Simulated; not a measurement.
**SiN2H5OF (SMILES N[Si](N)(O)F): wB97X/cc-pVDZ**

Aim: the energy change on altering one bond length of SiN2H5OF at wB97X/cc-pVDZ, from 2 runs. 

The calculation is run with an electronic-structure code.

122 further runs of the same task are left out: 122 set aside as unsound or not needed. Runs told in other sessions of the task aren't counted.

## (1) Starting point

The species is SiN2H5OF (10 atoms), meant as a singlet with charge 0. As SMILES, `N[Si](N)(O)F`. Geometry: relaxed at PBE0-D4/def2-TZVP. This is one conformer, not always the lowest.

Bond lengths: N1–Si2 1.685 Å, Si2–N3 1.695 Å, Si2–O4 1.637 Å, Si2–F5 1.605 Å, N1–H6 1.004 Å, N1–H7 1.005 Å, N3–H8 1.005 Å, N3–H9 1.005 Å, O4–H10 0.958 Å. Some angles: N1–Si2–N3 109.0°, N1–Si2–O4 103.8°, N1–Si2–F5 116.8°, N3–Si2–O4 119.6°, N3–Si2–F5 102.6°, O4–Si2–F5 105.7°, Si2–N1–H6 122.0°, Si2–N1–H7 121.9°, Si2–N3–H8 121.3°, Si2–N3–H9 121.7°.

## (2) The energy at wB97X/cc-pVDZ

File molecule.yaml:

```yaml
crystal:
  periodic: [false, false, false]
  atoms:
    - symbol: N
      position_ang: [-0.415800, 1.495400, -0.024800]
    - symbol: Si
      position_ang: [0.063400, -0.096400, -0.298300]
    - symbol: N
      position_ang: [-0.488700, -1.065100, 0.977800]
    - symbol: O
      position_ang: [1.671000, 0.022600, -0.585100]
    - symbol: F
      position_ang: [-0.553900, -0.827100, -1.586600]
    - symbol: H
      position_ang: [-1.328300, 1.723100, 0.327300]
    - symbol: H
      position_ang: [0.046600, 2.272000, -0.464100]
    - symbol: H
      position_ang: [-0.741200, -2.027100, 0.831100]
    - symbol: H
      position_ang: [-0.238900, -0.873700, 1.932500]
    - symbol: H
      position_ang: [2.068800, -0.674900, -1.106900]
basis:
  gaussian:
    orbitals: cc-pVDZ
hamiltonian:
  xc: {name: wB97X}
accuracy: high
output: {orbitals: {seedname: orbitals}}
```

Launch:

```console
$ dft run molecule.yaml --threads 1 --pin off --max-ram 3480MiB --events-out events.jsonl --progress --plain --runs-dir runs
```

Standard output:

```text
Warning: RAYON_NUM_THREADS=1 ignored (pool sized by the plan → 1); use --threads N
Functional definition: wB97X
  name "wB97X"
  parameter omega = 0.3/bohr
  parameter cx = 0.157706
  parameter cx1 = 0.726479
  parameter cx2 = 1.04760
  parameter cx3 = -5.70635
  parameter cx4 = 13.2794
  parameter css1 = -4.33879
  parameter css2 = 18.2308
  parameter css3 = -31.7430
  parameter css4 = 17.2901
  parameter cos1 = 2.37031
  parameter cos2 = -11.3995
  parameter cos3 = 6.58405
  parameter cos4 = -3.78132
  exchange = spin_sum(e_x_unif_sr(omega)*poly(b97_u_x, 1 - cx, cx1, cx2, cx3, cx4)) + cx*exact_x_sr(omega)
      + exact_x_lr(omega)
  correlation = spin_sum(e_c_pw_same_spin*poly(b97_u_same, 1, css1, css2, css3, css4))
      + integral(e_c_pw_opposite_spin*poly(b97_u_opposite, 1, cos1, cos2, cos3, cos4))
2290 factors; integrals over basis functions are off by at most 3.9e-9 eV
381 factors; integrals over basis functions are off by at most 2.5e-9 eV
mean field evaluation 1: about -15696.8785 eV, gradient 7.0e1 eV
mean field evaluation 2: about -15699.1311 eV, gradient 6.1e1 eV
mean field evaluation 4: about -15705.4649 eV, gradient 2.0e0 eV
mean field evaluation 8: about -15705.6278 eV, gradient 1.1e-1 eV
mean field evaluation 16: about -15705.6279 eV, gradient 6.7e-5 eV
mean field -15705.62786638 eV, -577.1711784325 hartree, gradient 3.3e-8 eV, S^2 0.000000; 0 other end points of the search recorded, 0 dependent functions left out
reference -15705.62786330 eV, -577.1711783195 hartree; 25, 25 occupied and 74, 74 virtual orbitals, 2290 factors
Total energy: -15705.62786330 eV, -577.1711783195 hartree
```

Wall time 36 s (1 thread of Arm Neoverse V2, shared host); peak memory 0.6 GiB.

## (3) The distorted shape, same level

File in.yaml:

```yaml
basis:
  gaussian: {orbitals: cc-pVDZ}
crystal:
  periodic: [false, false, false]
  atoms:
    - symbol: "N"
      position_ang: [-0.893180, 2.332434, 0.601386]
    - symbol: Si
      position_ang: [-0.413980, 0.740634, 0.327886]
    - symbol: N
      position_ang: [-0.966080, -0.228066, 1.603986]
    - symbol: O
      position_ang: [1.193620, 0.859634, 0.041086]
    - symbol: F
      position_ang: [-1.031280, 0.009934, -0.960414]
    - symbol: H
      position_ang: [-1.805680, 2.560134, 0.953486]
    - symbol: H
      position_ang: [-0.430780, 3.109034, 0.162086]
    - symbol: H
      position_ang: [-1.218580, -1.190066, 1.457286]
    - symbol: H
      position_ang: [-0.716280, -0.036666, 2.558686]
    - symbol: H
      position_ang: [2.068800, -0.674900, -1.106900]
hamiltonian: {xc: {name: wB97X}}
accuracy: high
output: {orbitals: {seedname: orbitals}}
```

Launch:

```console
$ dft run in.yaml --threads 1 --pin off --max-ram 3480MiB --events-out events.jsonl --progress --plain --runs-dir runs
```

Standard output:

```text
Warning: RAYON_NUM_THREADS=1 ignored (pool sized by the plan → 1); use --threads N
[... 17 set-up lines as earlier in the session ...]
      + exact_x_lr(omega)
[... 1 set-up line as earlier in the session ...]
      + integral(e_c_pw_opposite_spin*poly(b97_u_opposite, 1, cos1, cos2, cos3, cos4))
2289 factors; integrals over basis functions are off by at most 3.8e-9 eV
392 factors; integrals over basis functions are off by at most 1.9e-9 eV
mean field evaluation 1: about -15686.0757 eV, gradient 7.8e1 eV
mean field evaluation 2: about -15672.8893 eV, gradient 1.1e2 eV
mean field evaluation 4: about -15699.5117 eV, gradient 6.5e0 eV
mean field evaluation 8: about -15699.7426 eV, gradient 1.5e0 eV
mean field evaluation 16: about -15699.7480 eV, gradient 3.5e-3 eV
mean field evaluation 32: about -15699.7480 eV, gradient 7.8e-7 eV
mean field -15699.74796703 eV, -576.9550961168 hartree, gradient 9.1e-8 eV, S^2 0.000000; 0 other end points of the search recorded, 0 dependent functions left out
reference -15699.74796377 eV, -576.9550959973 hartree; 25, 25 occupied and 74, 74 virtual orbitals, 2289 factors
Total energy: -15699.74796377 eV, -576.9550959973 hartree
```

It took 46 s on 1 thread of Arm Neoverse V2, shared host; peak memory 0.61 GiB.

## (4) Results

Level: wB97X/cc-pVDZ.

| quantity | value |
| --- | --- |
| first shape: total energy | -577.17118 Eh |
| first shape: HOMO energy | -9.83 eV |
| first shape: LUMO energy | 3.77 eV |
| first shape: HOMO–LUMO gap | 13.59 eV |
| distorted shape: total energy | -576.95510 Eh |
| distorted shape: HOMO energy | -9.65 eV |
| distorted shape: LUMO energy | -2.90 eV |
| distorted shape: HOMO–LUMO gap | 6.75 eV |
| energy change with the O4–H10 bond stretched from 0.958 to 2.107 Å | 5.880 eV |

With the O4–H10 bond stretched from 0.958 to 2.107 Å the energy rises by 5.88 eV (567 kJ/mol). The first shape isn't relaxed at this level, so the change isn't measured from a minimum. A restricted reference can't describe the breaking bond well at this length.
